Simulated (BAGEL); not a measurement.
**CASPT2(10,8)/6-31G(d) (density fitting with qzvpp-jkfit, spherical functions) run of GaCl (SMILES [Cl][Ga])**

Aim: the energy change on altering one bond length of GaCl at CASPT2(10,8)/6-31G* (density fitting with qzvpp-jkfit, spherical functions), from 2 runs. 

Program for the calculation: BAGEL 1.2.2.

18 further runs of the same task are left out: 6 that didn't finish, 12 set aside as unsound or not needed.

## (1) The system as given

GaCl: 2 atoms, total charge 0, spin state singlet. As SMILES, `[Cl][Ga]`. The shape comes from GFN2-xTB, which is rough for such elements, and wasn't checked as a minimum.

Bond lengths: Cl1–Ga2 2.169 Å.

## (2) The energy at CASPT2(10,8)/6-31G(d) (density fitting with qzvpp-jkfit, spherical functions)

input.json reads:

```json
{ "bagel": [

{
  "title": "molecule",
  "basis": "6-31gs.json",
  "df_basis": "qzvpp-jkfit",
  "angstrom": true,
  "geometry": [
    { "atom": "Cl", "xyz": [    0.000000,    0.000000,    0.000000 ] },
    { "atom": "Ga", "xyz": [    0.000000,    0.000000,    2.168600 ] }
  ]
},
{ "title": "hf" },
{ "title": "casscf", "nstate": 1, "nact": 8, "nclosed": 19, "maxiter": 200, "natocc": true },
{ "title": "print", "file": "orbitals.molden", "orbitals": true },
{ "title": "smith", "method": "caspt2", "ms": true, "xms": true, "sssr": true, "shift": 0.0, "ncore": 14 }

]}
```

The basis set 6-31G* is read from a file made from the Basis Set Exchange's data (not shown).

On the command line:

```
$ BAGEL_NUM_THREADS=1 BAGEL input.json > input.out
```

The log of the run:

```text
* using 1 threads per process

  ===============================================================
  ===============================================================

  *** Geometry ***

  { "atom" : "Cl", "xyz" : [      0.000000,      0.000000,      0.000000 ] },
  { "atom" : "Ga", "xyz" : [      0.000000,      0.000000,      4.098060 ] },

  Number of auxiliary basis functions:      394

  Since a DF basis is specified, we compute 2- and 3-index integrals:
    o Being stored without compression. Storage requirement is 0.008 GB

  Number of basis functions:       50
  Number of electrons      :       48

    * METHOD: MOLECULE                             0.14

  *** RHF ***

  === Nuclear Repulsion ===
   128.5974315333

      * DIIS with orbital gradients will be used.

  === RHF iteration (6-31gs.json) ===
      0      -2382.45912185          0.01083012           0.03
      1      -2382.50757919          0.00553930           0.02
      2      -2382.51762210          0.00103764           0.02
      3      -2382.51814508          0.00036461           0.03
      4      -2382.51825874          0.00007496           0.03
      5      -2382.51826389          0.00001906           0.03
      6      -2382.51826420          0.00000562           0.03
      7      -2382.51826423          0.00000097           0.03
      8      -2382.51826423          0.00000039           0.03
      9      -2382.51826423          0.00000009           0.03
     10      -2382.51826423          0.00000002           0.03
     11      -2382.51826423          0.00000000           0.03
    * SCF iteration converged.

    * Permanent dipole moment:
           (    0.000000,    -0.000000,    -0.855092) a.u.

    * METHOD: HF                                   0.44

  ---------------------------
      CASSCF calculation
  ---------------------------

    * nstate   :      1
    * nclosed  :     19
    * nact     :      8
    * nvirt    :     23
  === CASSCF iteration (6-31gs.json) ===

    * Using the second-order algorithm

      0  0     -2382.53006434     1.31e-03      0.04

      1  0     -2382.55165458     9.85e-04      0.16

      2  0     -2382.55717550     3.99e-04      0.15

      3  0     -2382.55767449     1.53e-04      0.16

      4  0     -2382.55781347     9.17e-05      0.16

      5  0     -2382.55788053     7.36e-05      0.16

      6  0     -2382.55792645     6.38e-05      0.15

      7  0     -2382.55796162     5.63e-05      0.16

      8  0     -2382.55798989     5.05e-05      0.15

      9  0     -2382.55801326     4.61e-05      0.16

     10  0     -2382.55803284     4.25e-05      0.15

     11  0     -2382.55804927     3.93e-05      0.16

     12  0     -2382.55806296     3.62e-05      0.15

     13  0     -2382.55807420     3.32e-05      0.16

     14  0     -2382.55808324     3.01e-05      0.16

     15  0     -2382.55809035     2.70e-05      0.16

     16  0     -2382.55809583     2.39e-05      0.15

     17  0     -2382.55809994     2.09e-05      0.17

     18  0     -2382.55810297     1.81e-05      0.15

     19  0     -2382.55810515     1.55e-05      0.16

     20  0     -2382.55810670     1.32e-05      0.15

     21  0     -2382.55810777     1.11e-05      0.16

     22  0     -2382.55810852     9.25e-06      0.15

     23  0     -2382.55810902     7.67e-06      0.16

     24  0     -2382.55810937     6.33e-06      0.15

     25  0     -2382.55810960     5.20e-06      0.17

     26  0     -2382.55810975     4.25e-06      0.15

     27  0     -2382.55810985     3.47e-06      0.16

     28  0     -2382.55810991     2.82e-06      0.15

     29  0     -2382.55810996     2.29e-06      0.16

     30  0     -2382.55810999     1.85e-06      0.15

     31  0     -2382.55811000     1.50e-06      0.16

     32  0     -2382.55811002     1.21e-06      0.15

     33  0     -2382.55811002     9.78e-07      0.16

     34  0     -2382.55811003     7.88e-07      0.15

     35  0     -2382.55811003     6.36e-07      0.16

     36  0     -2382.55811004     5.12e-07      0.15

     37  0     -2382.55811004     4.12e-07      0.16

     38  0     -2382.55811004     3.32e-07      0.15

     39  0     -2382.55811004     2.67e-07      0.16

     40  0     -2382.55811004     2.15e-07      0.15

     41  0     -2382.55811004     1.73e-07      0.15

     42  0     -2382.55811004     1.39e-07      0.15

     43  0     -2382.55811004     1.12e-07      0.15

     44  0     -2382.55811004     9.01e-08      0.15

     45  0     -2382.55811004     7.24e-08      0.16

     46  0     -2382.55811004     5.82e-08      0.16

     47  0     -2382.55811004     4.68e-08      0.16

     48  0     -2382.55811004     3.77e-08      0.15

     49  0     -2382.55811004     3.03e-08      0.15

     50  0     -2382.55811004     2.44e-08      0.15

     51  0     -2382.55811004     1.96e-08      0.15

     52  0     -2382.55811004     1.58e-08      0.14

     53  0     -2382.55811004     1.27e-08      0.15

     54  0     -2382.55811004     1.02e-08      0.13

     55  0     -2382.55811004     8.20e-09      0.14

    * Second-order optimization converged. *

     guess   0:   closed 11111...             open ........

  === FCI iteration ===

      0  0     -2382.51737657     3.45e-03      0.00
      1  0     -2382.55559450     1.11e-03      0.00
      2  0     -2382.55784185     3.71e-04      0.00
      3  0     -2382.55809520     8.31e-05      0.00
      4  0     -2382.55810869     2.76e-05      0.00
      5  0     -2382.55810994     7.62e-06      0.00
      6  0     -2382.55811004     1.63e-06      0.00
      7  0     -2382.55811004     2.96e-07      0.00
      8  0     -2382.55811004     5.77e-08      0.00
      9  0     -2382.55811004     1.32e-08      0.00
     10  0     -2382.55811004     2.82e-09      0.00
     11  0     -2382.55811004     5.94e-10      0.00
     12  0     -2382.55811004     1.22e-10      0.00
     13  0 *   -2382.55811004     3.02e-11      0.00

     * ci vector, state   0, <S^2> = 0.0000
       22222...     0.9718958212
       2222.2..    -0.1462982473
       2222..2.    -0.1462982473
       222.2..2    -0.0644668030

    * METHOD: CASSCF                               8.62

    * METHOD: PRINT                                0.01

  === SMITH program ===

    * freezing 14 orbitals

    * Approximate memory requirement for SMITH calulation per MPI process:
      o Storage requirement for T-amplitude, lambda, and residual is 0.00 GB
      o Storage requirement for MO integrals is 0.00 GB
    * Calculating and saving rdm4f

    * Zeroth order energy : state  0       -5.6850639447

    * CASPT2 iteration is performed using redundant basis

      ---- iteration ----

        0    -0.31889908     0.00634737      0.07
        1    -0.31970834     0.00068480      0.07
        2    -0.31972926     0.00008329      0.07
        3    -0.31972956     0.00001302      0.07
        4    -0.31972957     0.00000178      0.07
        5    -0.31972957     0.00000026      0.07

      -------------------

    * CASPT2 energy : state  0    -2382.8778396133
        reference weight              0.9240690635

    * METHOD: SMITH                                1.38

  ===============================================================
```

It took 11 s on 1 thread of Arm Neoverse V1, shared host; peak memory 0.21 GiB.

## (3) The distorted shape at the same level

input.json reads:

```json
{ "bagel": [

{
  "title": "molecule",
  "basis": "6-31gs.json",
  "df_basis": "qzvpp-jkfit",
  "angstrom": true,
  "geometry": [
    { "atom": "Cl", "xyz": [       0.000000,       0.000000,      -1.734900 ] },
    { "atom": "Ga", "xyz": [       0.000000,       0.000000,       2.168600 ] }
  ]
},

{
  "title": "hf"
},

{
  "title": "casscf",
  "nstate": 1,
  "nact": 8,
  "nclosed": 19,
  "maxiter": 200,
  "natocc": true
},

{
  "title": "print",
  "file": "orbitals.molden",
  "orbitals": true
},

{
  "title": "smith",
  "method": "caspt2",
  "ms": true,
  "xms": true,
  "sssr": true,
  "shift": 0.0,
  "ncore": 14
}

]}
```

The basis set 6-31G* is read from a file made from the Basis Set Exchange's data (not shown).

On the command line:

```
$ BAGEL_NUM_THREADS=1 BAGEL input.json > input.out
```

The log of the run:

```text
* using 1 threads per process

  ===============================================================
  ===============================================================

  *** Geometry ***

  { "atom" : "Cl", "xyz" : [      0.000000,      0.000000,     -3.278486 ] },
  { "atom" : "Ga", "xyz" : [      0.000000,      0.000000,      4.098060 ] },

  Number of auxiliary basis functions:      394

  Since a DF basis is specified, we compute 2- and 3-index integrals:
    o Being stored without compression. Storage requirement is 0.008 GB

  Number of basis functions:       50
  Number of electrons      :       48

    * METHOD: MOLECULE                             0.13

  *** RHF ***

  === Nuclear Repulsion ===
    71.4426514725

      * DIIS with orbital gradients will be used.

  === RHF iteration (6-31gs.json) ===
      0      -2382.34450034          0.00984368           0.03
      1      -2382.40536590          0.00486630           0.03
      2      -2382.41623893          0.00081587           0.03
      3      -2382.41665462          0.00034825           0.02
      4      -2382.41677049          0.00011625           0.02
      5      -2382.41679518          0.00003841           0.02
      6      -2382.41679849          0.00000841           0.02
      7      -2382.41679862          0.00000163           0.03
      8      -2382.41679863          0.00000067           0.03
      9      -2382.41679863          0.00000023           0.03
     10      -2382.41679863          0.00000007           0.03
     11      -2382.41679863          0.00000002           0.03
     12      -2382.41679863          0.00000001           0.03
    * SCF iteration converged.

    * Permanent dipole moment:
           (   -0.000000,     0.000000,    -5.851874) a.u.

    * METHOD: HF                                   0.46

  ---------------------------
      CASSCF calculation
  ---------------------------

    * nstate   :      1
    * nclosed  :     19
    * nact     :      8
    * nvirt    :     23
  === CASSCF iteration (6-31gs.json) ===

    * Using the second-order algorithm

      0  0     -2382.43443611     1.85e-03      0.04

      1  0     -2382.44960647     1.01e-03      0.14

      2  0     -2382.45057474     5.89e-04      0.15

      3  0     -2382.45116324     8.67e-04      0.14

      4  0     -2382.45197978     8.88e-04      0.14

      5  0     -2382.45248592     5.55e-04      0.16

      6  0     -2382.45262789     2.56e-04      0.15

      7  0     -2382.45265946     1.09e-04      0.15

      8  0     -2382.45266832     4.49e-05      0.15

      9  0     -2382.45267094     1.67e-05      0.15

     10  0     -2382.45267172     6.21e-06      0.15

     11  0     -2382.45267197     4.92e-06      0.15

     12  0     -2382.45267206     5.09e-06      0.15

     13  0     -2382.45267210     4.73e-06      0.15

     14  0     -2382.45267212     4.08e-06      0.15

     15  0     -2382.45267213     3.36e-06      0.14

     16  0     -2382.45267213     2.70e-06      0.15

     17  0     -2382.45267214     2.14e-06      0.14

     18  0     -2382.45267214     1.68e-06      0.15

     19  0     -2382.45267214     1.31e-06      0.15

     20  0     -2382.45267214     1.02e-06      0.14

     21  0     -2382.45267214     7.93e-07      0.15

     22  0     -2382.45267214     6.15e-07      0.15

     23  0     -2382.45267214     4.79e-07      0.15

     24  0     -2382.45267214     3.92e-07      0.15

     25  0     -2382.45267214     4.33e-07      0.14

     26  0     -2382.45267215     8.17e-07      0.14

     27  0     -2382.45267222     1.91e-06      0.14

     28  0     -2382.45267259     4.60e-06      0.13

     29  0     -2382.45267478     1.11e-05      0.13

     30  0     -2382.45268713     2.62e-05      0.13

     31  0     -2382.45274845     5.67e-05      0.13

     32  0     -2382.45296022     8.79e-05      0.14

     33  0     -2382.45329432     6.47e-05      0.14

     34  0     -2382.45336659     2.09e-05      0.15

     35  0     -2382.45336790     1.08e-05      0.16

     36  0     -2382.45336799     7.72e-06      0.16

     37  0     -2382.45336803     5.75e-06      0.17

     38  0     -2382.45336804     4.32e-06      0.16

     39  0     -2382.45336805     3.25e-06      0.16

     40  0     -2382.45336805     2.45e-06      0.16

     41  0     -2382.45336805     1.84e-06      0.17

     42  0     -2382.45336805     1.38e-06      0.17

     43  0     -2382.45336805     1.03e-06      0.17

     44  0     -2382.45336805     7.70e-07      0.17

     45  0     -2382.45336805     5.75e-07      0.17

     46  0     -2382.45336805     4.29e-07      0.17

     47  0     -2382.45336805     3.20e-07      0.16

     48  0     -2382.45336805     2.39e-07      0.16

     49  0     -2382.45336805     1.78e-07      0.17

     50  0     -2382.45336805     1.33e-07      0.16

     51  0     -2382.45336805     9.89e-08      0.16

     52  0     -2382.45336805     7.37e-08      0.16

     53  0     -2382.45336805     5.49e-08      0.16

     54  0     -2382.45336805     4.09e-08      0.15

     55  0     -2382.45336805     3.05e-08      0.15

     56  0     -2382.45336805     2.27e-08      0.15

     57  0     -2382.45336805     1.69e-08      0.15

     58  0     -2382.45336805     1.26e-08      0.15

     59  0     -2382.45336805     9.41e-09      0.14

    * Second-order optimization converged. *

     guess   0:   closed 11111...             open ........

  === FCI iteration ===

      0  0     -2382.41244717     2.91e-03      0.00
      1  0     -2382.44923687     1.00e-03      0.00
      2  0     -2382.45258673     4.03e-04      0.00
      3  0     -2382.45324596     1.85e-04      0.00
      4  0     -2382.45335311     4.98e-05      0.00
      5  0     -2382.45336383     2.45e-05      0.00
      6  0     -2382.45336742     1.52e-05      0.00
      7  0     -2382.45336799     4.62e-06      0.00
      8  0     -2382.45336805     1.02e-06      0.00
      9  0     -2382.45336805     3.02e-07      0.00
     10  0     -2382.45336805     9.64e-08      0.00
     11  0     -2382.45336805     2.86e-08      0.00
     12  0     -2382.45336805     6.11e-09      0.00
     13  0     -2382.45336805     1.54e-09      0.00
     14  0     -2382.45336805     6.29e-10      0.00
     15  0     -2382.45336805     2.52e-10      0.00
     16  0     -2382.45336805     1.12e-10      0.00
     17  0 *   -2382.45336805     6.46e-11      0.00

     * ci vector, state   0, <S^2> = -0.0000
       22222...    -0.9674581486
       222.22..     0.1363078919
       2222..2.     0.1340318091
       2222...2     0.1340318090

    * METHOD: CASSCF                               9.05

    * METHOD: PRINT                                0.01

  === SMITH program ===

    * freezing 14 orbitals

    * Approximate memory requirement for SMITH calulation per MPI process:
      o Storage requirement for T-amplitude, lambda, and residual is 0.00 GB
      o Storage requirement for MO integrals is 0.00 GB
    * Calculating and saving rdm4f

    * Zeroth order energy : state  0       -5.5391507367

    * CASPT2 iteration is performed using redundant basis

      ---- iteration ----

        0    -0.30901424     0.00602418      0.07
        1    -0.31006654     0.00080075      0.07
        2    -0.31010580     0.00016320      0.07
        3    -0.31010716     0.00003214      0.07
        4    -0.31010722     0.00000639      0.07
        5    -0.31010722     0.00000110      0.07
        6    -0.31010722     0.00000022      0.07

      -------------------

    * CASPT2 energy : state  0    -2382.7634752783
        reference weight              0.9268195593

    * METHOD: SMITH                                1.41

  ===============================================================
```

Wall time 11 s (1 thread of Arm Neoverse V1, shared host); peak memory 0.21 GiB.

## (4) Results

Level: CASPT2(10,8)/6-31G* (density fitting with qzvpp-jkfit, spherical functions), 14 core orbitals frozen.

| quantity | value |
| --- | --- |
| first shape: total energy | -2382.87784 Eh |
| distorted shape: total energy | -2382.76348 Eh |
| energy change with the Cl1–Ga2 bond stretched from 2.169 to 3.904 Å | 3.112 eV |

**Reading.** With the Cl1–Ga2 bond stretched from 2.169 to 3.904 Å the energy rises by 3.11 eV (72 kcal/mol). The first shape isn't relaxed at this level, so the change isn't measured from a minimum.
